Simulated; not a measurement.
# MgCd: a line through a two-coordinate scan

Method: DFT LDA, scalar-relativistic, plane waves, PAW.

## Step 1: The structure to begin with

The structure is trigonal, space group R-3m (No. 166). The conventional cell has a = 3.169 Å, b = 3.169 Å, c = 14.017 Å, α = 90.00°, β = 90.00°, γ = 120.00°. Around Mg (site symmetry -3m) lie 6 Cd at 2.97 Å and 6 Mg at 3.17 Å. Cd (site symmetry -3m) is surrounded by 6 Mg at 2.97 Å and 6 Cd at 3.17 Å.

Structure file:

```xyz
2
Lattice="1.5845 0.9148 4.6724 -1.5845 0.9148 4.6724 0.0000 -1.8297 4.6724" Properties=species:S:1:pos:R:3 pbc="T T T"
Mg    0.0000    0.0000    7.0086
Cd    0.0000    0.0000    0.0000
```

It goes back to a database entry, which need not be the stable form.

It is the result of an earlier relaxation at this level (volume 20.32 Å³/atom; gap on the mesh: none (metal)).

## Step 2: Plan of the line

The energy is mapped over the lattice constants a and c of the conventional cell.

First coordinate, lattice constant a (and b): 7 values from 2.947 to 3.391 Å. Second coordinate, lattice constant c: 7 values from 13.316 to 14.718 Å.

Nothing else is relaxed (symmetry fixes all fractional coordinates). Energies count from the relaxed crystal. Points are written as (first, second).

## Step 3: Point (3.021 Å, 13.550 Å)

Input file input.yaml:

```yaml
crystal:
  lattice:
    - [1.5106, 0.8721453166, 4.5166666667]
    - [-1.5106, 0.8721453166, 4.5166666667]
    - [0.0, -1.7442906333, 4.5166666667]
  atoms:
    - { symbol: Mg, position: [0.5, 0.5, 0.5] }
    - { symbol: Cd, position: [0.0, 0.0, 0.0] }
basis:
  ecutwfc: 520.0
kpoints:
  mp_grid: { grid: [18, 18, 18] }
hamiltonian:
  xc: lda
scf:
  occupations: { method: gaussian, width: 0.15 }
output:
  forces: true
  stress: true
  eigenvalues: true
  write_density: true
  write_potential: true
  elf: true
  volumetric_format: npy
```

Command:

```
$ dft run input.yaml --threads 1 --pin off --max-ram 2048MiB --backend cpu --events-out ev --progress --plain --runs-dir out
```

**Question.** How long does this run take on 1 thread of AMD EPYC 9R45 (Zen 5), shared host, and how much memory does it need?

About 14 s, with a peak of 0.67 GiB.
